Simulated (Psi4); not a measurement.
**TiF4 (SMILES [F][Ti]([F])([F])[F]): B2PLYP/def2-SVP (density fitting for correlation)**

What is the energy change on altering one bond length of TiF4 at B2PLYP/def2-SVP (density fitting for correlation)? The job is set up through an ASE script.

Program for the calculation: Psi4 1.11.

5 further runs of the same task are left out: 3 that didn't finish, 2 set aside as unsound or not needed.

## (1) Starting point

The species is TiF4 (5 atoms), meant as a singlet with charge 0. SMILES: `[F][Ti]([F])([F])[F]`. Geometry: relaxed at PBE0-D4/def2-TZVP.

Bond lengths: F1–Ti2 1.740 Å, Ti2–F3 1.740 Å, Ti2–F4 1.740 Å, Ti2–F5 1.740 Å. Angles: F1–Ti2–F3 109.5°, F1–Ti2–F4 109.5°, F1–Ti2–F5 109.5°, F3–Ti2–F4 109.5°, F3–Ti2–F5 109.5°, F4–Ti2–F5 109.5°.

## (2) A single-point energy at B2PLYP/def2-SVP (density fitting for correlation)

f4ti.xyz reads:

```xyz
5
F4Ti
F      0.175050    -0.756690     1.556510
Ti    -0.000010     0.000040     0.000020
F     -1.250130     1.207040     0.079520
F     -0.427660    -1.200750    -1.183680
F      1.502740     0.750380    -0.452370
```

f4ti_ase.py reads:

```python
import numpy as np
from ase.calculators.psi4 import Psi4
from ase.io import read

mol = read('f4ti.xyz')
calc = Psi4(atoms=mol, method='b2plyp', basis='def2-SVP', memory='2200MB', num_threads=1, charge=0, multiplicity=1, label='psi4-calc')
calc.psi4.set_options({'puream': True, 'e_convergence': 1e-09, 'd_convergence': 1e-08, 'scf_type': 'pk', 'dft_radial_points': 99, 'dft_spherical_points': 590, 'num_frozen_docc': 9})
mol.calc = calc

print(f'energy: {mol.get_potential_energy():.6f} eV')
```

Run with:

```bash
$ python f4ti_ase.py
```

psi4-calc.dat:

```text
[...]
  Running in c1 symmetry.
[...]
  Nuclear repulsion =  331.469148447918371
[...]
  Multiplicity = 1
[...]
  Nalpha       = 29
  Nbeta        = 29
[...]
    Number of basis functions: 87
[...]
   @RKS iter   1: -1247.44269053416838   -1.20532e+00   1.14337e-02 ADIIS/DIIS
[...]
   @RKS iter  12: -1247.85527685973898   -1.13687e-12   2.93204e-09 DIIS
[...]
    Orbital Energies [Eh]
    ---------------------
    Doubly Occupied:
       1A   -180.969615     2A    -25.387001     3A    -25.386968
       4A    -25.386967     5A    -25.386966     6A    -20.802904
       7A    -17.377343     8A    -17.377343     9A    -17.377343
      10A     -2.788298    11A     -1.828424    12A     -1.828421
      13A     -1.828420    14A     -1.333172    15A     -1.316095
      16A     -1.316093    17A     -1.316089    18A     -0.594299
      19A     -0.594298    20A     -0.594291    21A     -0.581777
      22A     -0.581769    23A     -0.567057    24A     -0.547213
      25A     -0.547212    26A     -0.547211    27A     -0.530211
      28A     -0.530208    29A     -0.530207
[...]
  @RKS Final Energy: -1247.85527685973898
   => Energetics <=
    Nuclear Repulsion Energy =            331.4691484479183714
    One-Electron Energy =               -2378.5258741938478124
    Two-Electron Energy =                 839.2534916259425017
    DFT Exchange-Correlation Energy =     -40.0520427397519683
    Empirical Dispersion Energy =           0.0000000000000000
    VV10 Nonlocal Energy =                  0.0000000000000000
    Total Energy =                      -1247.8552768597387512
[...]
 Multipole Moments:
 ------------------------------------------------------------------------------------
     Multipole            Electronic (a.u.)      Nuclear  (a.u.)        Total (a.u.)
 ------------------------------------------------------------------------------------
 L = 1.  Multiply by 2.5417464519 to convert [e a0] to [Debye]
 Dipole X            :         -0.0000345            0.0000083           -0.0000262
 Dipole Y            :          0.0001665           -0.0000372            0.0001293
 Dipole Z            :          0.0000908           -0.0000207            0.0000701
 Magnitude           :                                                    0.0001494
[...]
```

On the terminal:

```text
energy: -33965.775373 eV
```

Wall time 16 s (1 thread of Intel Xeon Platinum 8259CL at 2.50GHz (Skylake/Cascade Lake), shared host); peak memory 0.87 GiB.

## (3) The distorted shape

f4ti.xyz reads:

```xyz
5
F4Ti
F      0.239186    -0.576604     1.734033
Ti     0.064126     0.180126     0.177543
F     -1.185994     1.387126     0.257043
F     -0.427660    -1.200750    -1.183680
F      1.566876     0.930466    -0.274847
```

run_ase.py reads:

```python
import numpy as np
from ase.calculators.psi4 import Psi4
from ase.io import read

atoms = read('f4ti.xyz')
calc = Psi4(atoms=atoms, method='b2plyp', basis='def2-SVP', memory='2200MB', num_threads=1, charge=0, multiplicity=1, label='calc', reference='rks')
calc.psi4.set_options({'puream': True, 'e_convergence': 1e-09, 'd_convergence': 1e-08, 'scf_type': 'pk', 'dft_radial_points': 99, 'dft_spherical_points': 590, 'num_frozen_docc': 9})
atoms.calc = calc

print(f'energy: {atoms.get_potential_energy():.6f} eV')
```

Run with:

```bash
$ python run_ase.py
```

calc.dat:

```text
[...]
  Running in c1 symmetry.
[...]
  Nuclear repulsion =  320.404965506897213
[...]
  Multiplicity = 1
[...]
  Nalpha       = 29
  Nbeta        = 29
[...]
    Number of basis functions: 87
[...]
   @RKS iter   1: -1247.36102698505920   -1.27984e+00   1.17435e-02 ADIIS/DIIS
[...]
   @RKS iter  14: -1247.82383635994415   -2.27374e-12   2.38393e-09 DIIS
[...]
    Orbital Energies [Eh]
    ---------------------
    Doubly Occupied:
       1A   -181.014442     2A    -25.407981     3A    -25.407957
       4A    -25.407955     5A    -25.330785     6A    -20.843269
       7A    -17.418456     8A    -17.418157     9A    -17.418157
      10A     -2.815864    11A     -1.856373    12A     -1.856371
      13A     -1.840798    14A     -1.347623    15A     -1.334891
      16A     -1.334889    17A     -1.253366    18A     -0.610907
      19A     -0.610905    20A     -0.596476    21A     -0.588725
      22A     -0.588719    23A     -0.571402    24A     -0.557423
      25A     -0.557421    26A     -0.548136    27A     -0.503212
      28A     -0.477481    29A     -0.477480
[...]
  @RKS Final Energy: -1247.82383635994415
   => Energetics <=
    Nuclear Repulsion Energy =            320.4049655068972129
    One-Electron Energy =               -2355.8788886313141120
    Two-Electron Energy =                 827.6594246791065643
    DFT Exchange-Correlation Energy =     -40.0093379146340595
    Empirical Dispersion Energy =           0.0000000000000000
    VV10 Nonlocal Energy =                  0.0000000000000000
    Total Energy =                      -1247.8238363599441527
[...]
 Multipole Moments:
 ------------------------------------------------------------------------------------
     Multipole            Electronic (a.u.)      Nuclear  (a.u.)        Total (a.u.)
 ------------------------------------------------------------------------------------
 L = 1.  Multiply by 2.5417464519 to convert [e a0] to [Debye]
 Dipole X            :          0.1534759           -0.0132582            0.1402177
 Dipole Y            :          0.4311663           -0.0372878            0.3938785
 Dipole Z            :          0.4249564           -0.0367411            0.3882152
 Magnitude           :                                                    0.5705369
[...]
```

The script printed:

```text
energy: -33965.056566 eV
```

It took 13 s on 1 thread of Intel Xeon Platinum 8259CL at 2.50GHz (Skylake/Cascade Lake), shared host; peak memory 0.86 GiB.

## (4) Outcome

Level: B2PLYP/def2-SVP (density fitting for correlation), 9 core orbitals frozen.

```
                                                          quantity           value
                                         first shape: total energy  -1248.21923 Eh
                    first shape: HOMO energy (SCF part's orbitals)       -14.43 eV
                    first shape: LUMO energy (SCF part's orbitals)        -1.86 eV
                  first shape: HOMO–LUMO gap (SCF part's orbitals)        12.57 eV
                                     distorted shape: total energy  -1248.19282 Eh
                distorted shape: HOMO energy (SCF part's orbitals)       -12.99 eV
                distorted shape: LUMO energy (SCF part's orbitals)        -2.73 eV
              distorted shape: HOMO–LUMO gap (SCF part's orbitals)        10.27 eV
energy change with the Ti2–F4 bond stretched from 1.740 to 2.000 Å        0.719 eV
```

**Reading.** With the Ti2–F4 bond stretched from 1.740 to 2.000 Å the energy rises by 0.72 eV (16.6 kcal/mol). The first shape isn't relaxed at this level, so the change isn't measured from a minimum.
